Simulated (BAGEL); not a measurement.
**SiHCl2F (SMILES F[SiH](Cl)Cl): B3LYP/def2-SVPD (density fitting with qzvpp-jkfit)**

Aim: the energy change on altering one bond length of SiHCl2F at B3LYP/def2-SVPD (density fitting with qzvpp-jkfit), from 2 runs. 

The calculation is run with BAGEL 1.2.2.

1 further run of the same task is left out (set aside as unsound or not needed). Runs told in other sessions of the task aren't counted.

### 1 The structure to begin with

SiHCl2F: 5 atoms, total charge 0, spin state singlet. As SMILES, `F[SiH](Cl)Cl`. The coordinates come from a PBE0-D4/def2-TZVP relaxation.

Bond lengths: F1–Si2 1.581 Å, Si2–Cl3 2.024 Å, Si2–Cl4 2.024 Å, Si2–H5 1.467 Å. Angles: F1–Si2–Cl3 108.4°, F1–Si2–Cl4 108.4°, Cl3–Si2–Cl4 110.2°, F1–Si2–H5 109.1°, Cl3–Si2–H5 110.4°, Cl4–Si2–H5 110.4°.

### 2 The energy at B3LYP/def2-SVPD (density fitting with qzvpp-jkfit)

The input, input.json:

```json
{ "bagel": [

{
  "title": "molecule",
  "basis": "def2-svpd.json",
  "df_basis": "qzvpp-jkfit",
  "angstrom": true,
  "geometry": [
    { "atom": "F", "xyz": [    0.035500,   -0.682700,    1.466900 ] },
    { "atom": "Si", "xyz": [    0.115700,   -0.048400,    0.020800 ] },
    { "atom": "Cl", "xyz": [   -0.511900,    1.872300,    0.131500 ] },
    { "atom": "Cl", "xyz": [   -1.092800,   -1.108700,   -1.208300 ] },
    { "atom": "H", "xyz": [    1.503300,   -0.106100,   -0.452400 ] }
  ]
},
{
  "title": "ks",
  "xc_func": "b3lyp"
},
{
  "title": "print",
  "file": "orbitals.molden",
  "orbitals": true
}

]}
```

The basis set def2-SVPD is read from a file made from the Basis Set Exchange's data (not shown).

Started as:

```sh
$ BAGEL_NUM_THREADS=1 BAGEL input.json > input.out
```

What it wrote:

```text
* using 1 threads per process

  ===============================================================
  ===============================================================

  *** Geometry ***

  { "atom" : "F", "xyz" : [      0.067085,     -1.290116,      2.772039 ] },
  { "atom" : "Si", "xyz" : [      0.218641,     -0.091463,      0.039306 ] },
  { "atom" : "Cl", "xyz" : [     -0.967351,      3.538134,      0.248499 ] },
  { "atom" : "Cl", "xyz" : [     -2.065093,     -2.095139,     -2.283356 ] },
  { "atom" : "H", "xyz" : [      2.840825,     -0.200500,     -0.854912 ] },

  Number of auxiliary basis functions:      479

  Since a DF basis is specified, we compute 2- and 3-index integrals:
    o Being stored without compression. Storage requirement is 0.046 GB

  Number of basis functions:      109
  Number of electrons      :       58

    * METHOD: MOLECULE                             0.19

  *** Kohn-Sham DFT ***

    * Removing 8737 points whose weight is below 1.00e-10
    * Grid points: 65793

  === Nuclear Repulsion ===
   281.0984981969

       - DIIS with orbital gradients will be used.

  === KS iteration (b3lyp / def2-svpd.json) ===
      0      -1286.45147941          0.10303866           0.29
      1      -1281.93747427          0.12715766           0.29
      2      -1300.52223571          0.08198241           0.29
      3      -1309.51008408          0.03053745           0.29
      4      -1309.94722859          0.01571671           0.29
      5      -1310.08092009          0.00612653           0.30
      6      -1310.10246706          0.00082074           0.29
      7      -1310.10284821          0.00023420           0.29
      8      -1310.10288124          0.00004962           0.30
      9      -1310.10288249          0.00002413           0.29
     10      -1310.10288296          0.00000378           0.30
     11      -1310.10288296          0.00000138           0.29
     12      -1310.10288297          0.00000040           0.29
     13      -1310.10288297          0.00000011           0.29
     14      -1310.10288297          0.00000005           0.29
     15      -1310.10288297          0.00000001           0.30
     16      -1310.10288297          0.00000000           0.30
    * SCF iteration converged.

    * Permanent dipole moment:
           (   -0.342181,    -0.051602,     0.263044) a.u.

    * METHOD: KS                                   5.18

    * METHOD: PRINT                                0.02

  ===============================================================
```

It took 5.7 s on 1 thread of Arm Neoverse V2, shared host; peak memory 0.37 GiB.

### 3 The distorted shape

The input, input.json:

```json
{ "bagel": [

{
  "title": "molecule",
  "basis": "def2-svpd.json",
  "df_basis": "qzvpp-jkfit",
  "angstrom": true,
  "geometry": [
    { "atom": "F", "xyz": [      -0.380816,      -0.665389,       1.608872 ] },
    { "atom": "Si", "xyz": [      -0.300616,      -0.031089,       0.162772 ] },
    { "atom": "Cl", "xyz": [      -0.928216,       1.889611,       0.273472 ] },
    { "atom": "Cl", "xyz": [      -1.509116,      -1.091389,      -1.066328 ] },
    { "atom": "H", "xyz": [       1.503300,      -0.106100,      -0.452400 ] }
  ]
},

{
  "title": "ks",
  "xc_func": "b3lyp"
},

{
  "title": "print",
  "file": "orbitals.molden",
  "orbitals": true
}

]}
```

The basis set def2-SVPD is read from a file made from the Basis Set Exchange's data (not shown).

Started as:

```sh
$ BAGEL_NUM_THREADS=1 BAGEL input.json > input.out
```

What it wrote:

```text
* using 1 threads per process

  ===============================================================
  ===============================================================

  *** Geometry ***

  { "atom" : "F", "xyz" : [     -0.719638,     -1.257403,      3.040327 ] },
  { "atom" : "Si", "xyz" : [     -0.568082,     -0.058750,      0.307595 ] },
  { "atom" : "Cl", "xyz" : [     -1.754074,      3.570847,      0.516787 ] },
  { "atom" : "Cl", "xyz" : [     -2.851816,     -2.062426,     -2.015068 ] },
  { "atom" : "H", "xyz" : [      2.840825,     -0.200500,     -0.854912 ] },

  Number of auxiliary basis functions:      479

  Since a DF basis is specified, we compute 2- and 3-index integrals:
    o Being stored without compression. Storage requirement is 0.046 GB

  Number of basis functions:      109
  Number of electrons      :       58

    * METHOD: MOLECULE                             0.19

  *** Kohn-Sham DFT ***

    * Removing 8425 points whose weight is below 1.00e-10
    * Grid points: 66105

  === Nuclear Repulsion ===
   279.0222421519

       - DIIS with orbital gradients will be used.

  === KS iteration (b3lyp / def2-svpd.json) ===
      0      -1286.66793741          0.10201881           0.31
      1      -1279.90681364          0.12964911           0.30
      2      -1300.60038487          0.08093667           0.30
      3      -1309.31888078          0.03059118           0.30
      4      -1309.87547266          0.01677516           0.30
      5      -1310.04830693          0.00541985           0.30
      6      -1310.06473350          0.00086388           0.30
      7      -1310.06519547          0.00022862           0.30
      8      -1310.06521683          0.00014634           0.30
      9      -1310.06523006          0.00003409           0.30
     10      -1310.06523079          0.00001083           0.30
     11      -1310.06523091          0.00000243           0.30
     12      -1310.06523091          0.00000176           0.30
     13      -1310.06523092          0.00000027           0.30
     14      -1310.06523092          0.00000009           0.30
     15      -1310.06523092          0.00000003           0.30
     16      -1310.06523092          0.00000001           0.30
     17      -1310.06523092          0.00000001           0.30
    * SCF iteration converged.

    * Permanent dipole moment:
           (   -0.144644,    -0.073251,     0.225554) a.u.

    * METHOD: KS                                   5.59

    * METHOD: PRINT                                0.02

  ===============================================================
```

It took 6 s on 1 thread of Arm Neoverse V2, shared host; peak memory 0.38 GiB.

### 4 Results

At B3LYP/def2-SVPD (density fitting with qzvpp-jkfit):

| quantity | value |
| --- | --- |
| first shape: total energy | -1310.10288 Eh |
| first shape: dipole moment | 1.10 D |
| first shape: HOMO energy | -9.46 eV |
| first shape: LUMO energy | -0.31 eV |
| first shape: HOMO–LUMO gap | 9.15 eV |
| distorted shape: total energy | -1310.06523 Eh |
| distorted shape: dipole moment | 0.71 D |
| distorted shape: HOMO energy | -9.06 eV |
| distorted shape: LUMO energy | -1.47 eV |
| distorted shape: HOMO–LUMO gap | 7.59 eV |
| energy change with the Si2–H5 bond stretched from 1.467 to 1.907 Å | 1.025 eV |

What this shows: With the Si2–H5 bond stretched from 1.467 to 1.907 Å the energy rises by 1.02 eV (24 kcal/mol). The first shape isn't relaxed at this level, so the change isn't measured from a minimum.
